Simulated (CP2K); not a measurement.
# CH3ClOSSi (SMILES S[Si]1(Cl)CO1) at GFN2-xTB, part 2 of 2

CP2K 2026.2. The steps go on from the part before.

**3. The doublet anion, same level**

Input file job.inp:

```
&FORCE_EVAL
  METHOD QS
  &DFT
    CHARGE -1
    MULTIPLICITY 2
    UKS T
    &QS
      METHOD XTB
      EPS_DEFAULT 1.0E-10
      &XTB
        GFN_TYPE TBLITE
        &TBLITE
          METHOD GFN2
        &END TBLITE
        CHECK_ATOMIC_CHARGES F
      &END XTB
    &END QS
    &POISSON
      PERIODIC NONE
      POISSON_SOLVER ANALYTIC
    &END POISSON
    &SCF
      SCF_GUESS ATOMIC
      EPS_SCF 1.0E-06
      MAX_SCF 150
      ADDED_MOS 2
      &DIAGONALIZATION
        ALGORITHM STANDARD
      &END DIAGONALIZATION
      &MIXING
        METHOD DIRECT_P_MIXING
        ALPHA 0.4
      &END MIXING
    &END SCF
    &PRINT
      &MOMENTS
        PERIODIC F
        REFERENCE COM
        MAX_MOMENT 1
      &END MOMENTS
      &MO ON
        ENERGIES T
        OCCUPATION_NUMBERS T
        NDIGITS 6
        &EACH
          QS_SCF 0
        &END EACH
        ADD_LAST NUMERIC
      &END MO
      &HIRSHFELD OFF
      &END HIRSHFELD
    &END PRINT
  &END DFT
  &SUBSYS
    &CELL
      ABC [angstrom] 19.7 19.9 18.6
      PERIODIC NONE
    &END CELL
    &COORD
      S      8.619400    11.492145    10.606440
      Si     9.912170    10.101245     9.633660
      Cl    11.693960     9.924265    10.500580
      C      9.238440     8.856635     8.453400
      O      9.825830    10.139515     7.993560
      H      8.006040    11.884985     9.499060
      H      9.827700     8.015015     8.120990
      H      8.190860     8.790395     8.197830
    &END COORD
  &END SUBSYS
  &PRINT
    &FORCES ON
    &END FORCES
  &END PRINT
&END FORCE_EVAL
&GLOBAL
  PROJECT_NAME job
  RUN_TYPE ENERGY_FORCE
  PRINT_LEVEL MEDIUM
&END GLOBAL
```

Run with:

```
OMP_NUM_THREADS=1 cp2k.psmp job.inp > job.out
```

What it wrote:

```text
CP2K| version string:                                       CP2K version 2026.2
 CP2K| Input file name                                                   job.inp

 GLOBAL| Basis set file name                                           BASIS_SET
 GLOBAL| Potential file name                                           POTENTIAL
 GLOBAL| Coordinate file name                                      __STD_INPUT__
 GLOBAL| Method name                                                        CP2K
 GLOBAL| Project name                                                        job
 GLOBAL| Run type                                                   ENERGY_FORCE
 GLOBAL| FFT library                                                       FFTW3
 GLOBAL| Diagonalization library                                       ScaLAPACK
 GLOBAL| Global print level                                               MEDIUM
 GLOBAL| Total number of message passing processes                             1
 GLOBAL| Number of threads for this process                                    1
 GLOBAL| CPU model name                                                  UNKNOWN

 CELL| Volume [angstrom^3]:                                          7291.758000
 CELL| Vector a [angstrom]:      19.700     0.000     0.000   |a| =    19.700000
 CELL| Vector b [angstrom]:       0.000    19.900     0.000   |b| =    19.900000
 CELL| Vector c [angstrom]:       0.000     0.000    18.600   |c| =    18.600000
 CELL| Angle (b,c), alpha [degree]:                                    90.000000
 CELL| Angle (a,c), beta  [degree]:                                    90.000000
 CELL| Angle (a,b), gamma [degree]:                                    90.000000
 CELL| Numerically orthorhombic:                                             YES
 CELL| Periodicity                                                          NONE

 GENERATE|  Preliminary Number of Bonds generated:                             0
 GENERATE|  Achieved consistency in connectivity generation.

                  #####   #####        #     #   #     #       #
                 #     # #     #      #    ##### #     #   # #####  ####
                 #     # #           #       #   ###   #       #   #    #
                 #     #  #####     #        #   #  #  #   #   #   ######
                 #   # #       #   #         #   #   # #   #   #   #
                 #    #  #     #  #          #   #  #  # # #   #    #   #
                  #### #  #####  #           #   ###   ##  #   #     ###

                                   GFN2-xTB
                                 Version 0.0

 xTB| Parameter file                                             xTB1_parameters
 xTB| Basis expansion STO-NG                                                   6
 xTB| Basis expansion STO-NG for Hydrogen                                      4
 xTB| Repulsive pair potential accuracy                               0.1000E-09
 xTB| Repulsive enhancement factor                                      0.000000
 xTB| Halogen interaction potential                                            T
 xTB| Halogen interaction potential cutoff radius                         20.000
 xTB| Nonbonded interactions                                                   F
 xTB| vdW potential type:                                              DFTD3(BJ)
 xTB| D3 Dispersion: Parameter                                         dftd3.dat
 xTB| Huckel constants ks kp kd                        1.850     2.250     2.000
 xTB| Huckel constants ksp k2sh                                  2.080     2.850
 xTB| Mataga-Nishimoto exponent                                            2.000
 xTB| Repulsion potential exponent                                         1.500
 xTB| Coordination number scaling kcn(s) kcn(p) kc     0.006    -0.003    -0.005
 xTB| Electronegativity scaling                                           -0.007
 xTB| Halogen potential scaling kxr kx2                          1.300     0.440
 xTB| SCC mixer:                                                       AUTO
 xTB| tblite accuracy:                                                 1.000E+00
 xTB| tblite SCC mixer damping:                                            0.400
 xTB| tblite SCC mixer iterations:                                           250
 xTB| tblite SCC mixer memory:                                               250
 xTB| tblite SCC mixer solver:                                         GVD
 xTB| tblite SCC mixer omega0:                                         1.000E-02
 xTB| tblite SCC mixer min weight:                                     1.000E+00
 xTB| tblite SCC mixer max weight:                                     1.000E+05
 xTB| tblite SCC mixer weight factor:                                  1.000E-02

 ATOMIC KIND INFORMATION

  1. Atomic kind: S                                     Number of atoms:       1

     Orbital Basis Set                                                 S _STO-4G

       Number of orbital shell sets:                                           3
       Number of orbital shells:                                               3
       Number of primitive Cartesian functions:                               11
       Number of Cartesian basis functions:                                   10
       Number of spherical basis functions:                                    9
       Norm type:                                                              3

     AE Potential information for                                         Sulfur
       Gaussian exponent of the core charge distribution:               1.922338
       Electronic configuration (s p d ...):                       2   4   0   0

[... 154 lines left out ...]
  Step     Update method      Time    Convergence         Total energy    Change
[... 26 lines left out ...]
  *** SCF run converged in    24 steps ***

  Core Hamiltonian energy:                                    -17.64547634180658
  Repulsive potential energy:                                   0.09694689570717
  Electrostatic energy:                                         0.11634141142278
  Self-consistent dispersion energy:                           -0.00708530911022
  Non-self consistent dispersion energy:                        0.00000584998782
  Correction for halogen bonding:                               0.00000000000000
  Electronic entropic energy:                                  -0.00006280194813
  Fermi energy:                                                -0.04605088262722

  Total energy:                                               -17.44214397159998
  Total energy (extrapolated to T->0):                        -17.44211257062592

 MULLIKEN POPULATION ANALYSIS

 # Atom  Element  Kind  Atomic population (alpha,beta)   Net charge  Spin moment
      1   S          1           3.415250     3.190797    -0.606046     0.224453
      2   Si         2           2.022537     1.478736     0.498728     0.543801
      3   Cl         3           3.735812     3.654646    -0.390458     0.081166
[... 4 lines of this table left out ...]
      8   H          6           0.516734     0.527826    -0.044560    -0.011092
 # Total charge and spin        15.994701    15.005299    -1.000000

 TB_DIPOLE| Dipole type                                             non-periodic
 TB_DIPOLE| Ref. Point [Bohr]      18.85816222      19.42228361      18.47959721
 TB_DIPOLE| Moment [a.u.]           0.14675928      -0.28160093       0.35280747
 TB_DIPOLE| Moment [Debye]          0.37302484      -0.71575811       0.89674706
 TB_DIPOLE| Derivative [a.u.]       0.00000000       0.00000000       0.00000000

 MO| ALPHA EIGENVALUES AND OCCUPATION NUMBERS
 MO|
 MO|  Index      Eigenvalue [a.u.]        Eigenvalue [eV]             Occupation
 MO|      1              -0.903573             -24.587482               1.000000
 MO|      2              -0.586757             -15.966461               1.000000
 MO|      3              -0.535383             -14.568523               1.000000
[... 34 lines of this table left out ...]
 MO|     38               1.088904              29.630587               0.000000
 MO| Sum:                                                              15.994701
 MO| E(Fermi):           -0.046051 a.u.         -1.253108 eV

 MO| BETA EIGENVALUES AND OCCUPATION NUMBERS
 MO|
 MO|  Index      Eigenvalue [a.u.]        Eigenvalue [eV]             Occupation
 MO|      1              -0.900773             -24.511284               1.000000
 MO|      2              -0.579740             -15.775529               1.000000
 MO|      3              -0.530657             -14.439915               1.000000
[... 13 lines of this table left out ...]
 MO|     17              -0.017842              -0.485504               0.000000
 MO| Sum:                                                              15.005299
 MO| E(Fermi):           -0.046051 a.u.         -1.253108 eV

 ENERGY| Total FORCE_EVAL ( QS ) energy [hartree]            -17.442143971599982

 FORCES| Atomic forces [hartree/bohr]
 FORCES|   Atom     x               y               z               |f|
 FORCES|      1 -2.13658987E-02  4.30432719E-02  8.04993163E-03   4.87239806E-02
 FORCES|      2 -2.14437532E-02 -3.20460720E-02  2.78570015E-02   4.75688744E-02
 FORCES|      3  4.49289060E-02  7.10497269E-03  4.10889399E-03   4.56724232E-02
[... 5 lines of this table left out ...]
 FORCES| Sum    -1.96023753E-16 -6.41847686E-17  1.22298005E-16
 FORCES| Total atomic force                                       2.39795326E-16

 MEMORY| Estimated peak process memory [MiB]                                 140

 -------------------------------------------------------------------------------
 ----                             MULTIGRID INFO                            ----
 -------------------------------------------------------------------------------
 total grid count     :          2756              cutoff [a.u.]            1.00

 -------------------------------------------------------------------------------
 -                                                                             -
 -                                T I M I N G                                  -
 -                                                                             -
 -------------------------------------------------------------------------------
 SUBROUTINE                       CALLS  ASD         SELF TIME        TOTAL TIME
                                MAXIMUM       AVERAGE  MAXIMUM  AVERAGE  MAXIMUM
 CP2K                                 1  1.0    0.003    0.003    0.104    0.104
 qs_forces                            1  2.0    0.000    0.000    0.095    0.095
 qs_energies                          1  3.0    0.000    0.000    0.091    0.091
 scf_env_do_scf                       1  4.0    0.000    0.000    0.085    0.085
 scf_env_do_scf_inner_loop           24  5.0    0.008    0.008    0.085    0.085
 qs_scf_new_mos                      24  6.0    0.000    0.000    0.061    0.061
 cp_dbcsr_plus_fm_fm_t               52  7.9    0.000    0.000    0.032    0.032
 calculate_dm_sparse                 50  7.0    0.000    0.000    0.031    0.031
 dbcsr_multiply_generic              52  8.9    0.001    0.001    0.024    0.024
 eigensolver                         49  7.0    0.002    0.002    0.014    0.014
 make_m2s                           104  9.9    0.001    0.001    0.012    0.012
 rebuild_ks_matrix                   25  6.9    0.000    0.000    0.012    0.012
 build_tblite_ks_matrix              25  7.9    0.011    0.011    0.012    0.012
 copy_dbcsr_to_fm                    96  7.5    0.001    0.001    0.012    0.012
 qs_ks_update_qs_env                 24  6.0    0.000    0.000    0.011    0.011
 -------------------------------------------------------------------------------

 -------------------------------------------------------------------------------
```

Run time: 0.34 s. Hardware: 1 thread of Arm Neoverse V1, shared host.

**4. Summary of results**

What follows sums up all 2 parts.

Level: GFN2-xTB.

| quantity | value |
| --- | --- |
| singlet CH3ClOSSi: total energy | -17.29933 Eh |
| singlet CH3ClOSSi: dipole moment (from atomic charges alone) | 1.68 D |
| singlet CH3ClOSSi: HOMO energy | -10.88 eV |
| singlet CH3ClOSSi: LUMO energy | -6.37 eV |
| singlet CH3ClOSSi: HOMO–LUMO gap | 4.51 eV |
| singlet CH3ClOSSi: largest force on an atom | 0.006 eV/Å |
| doublet anion: total energy | -17.44214 Eh |
| doublet anion: HOMO energy (highest over α and β) | -1.39 eV |
| doublet anion: LUMO energy (lowest over α and β) | -1.12 eV |
| doublet anion: largest force on an atom | 2.505 eV/Å |
| vertical electron affinity (to the doublet anion) | 3.886 eV |

**Reading.** At fixed nuclei the extra electron is bound by 3.89 eV (90 kcal/mol). A minimal valence basis can't be trusted even for the sign of an electron affinity. No empirical shift is applied, and without it xTB methods put this difference several eV too high. The dipole (singlet CH3ClOSSi) comes from point charges on the atoms alone, without atomic dipoles, so it is partial.
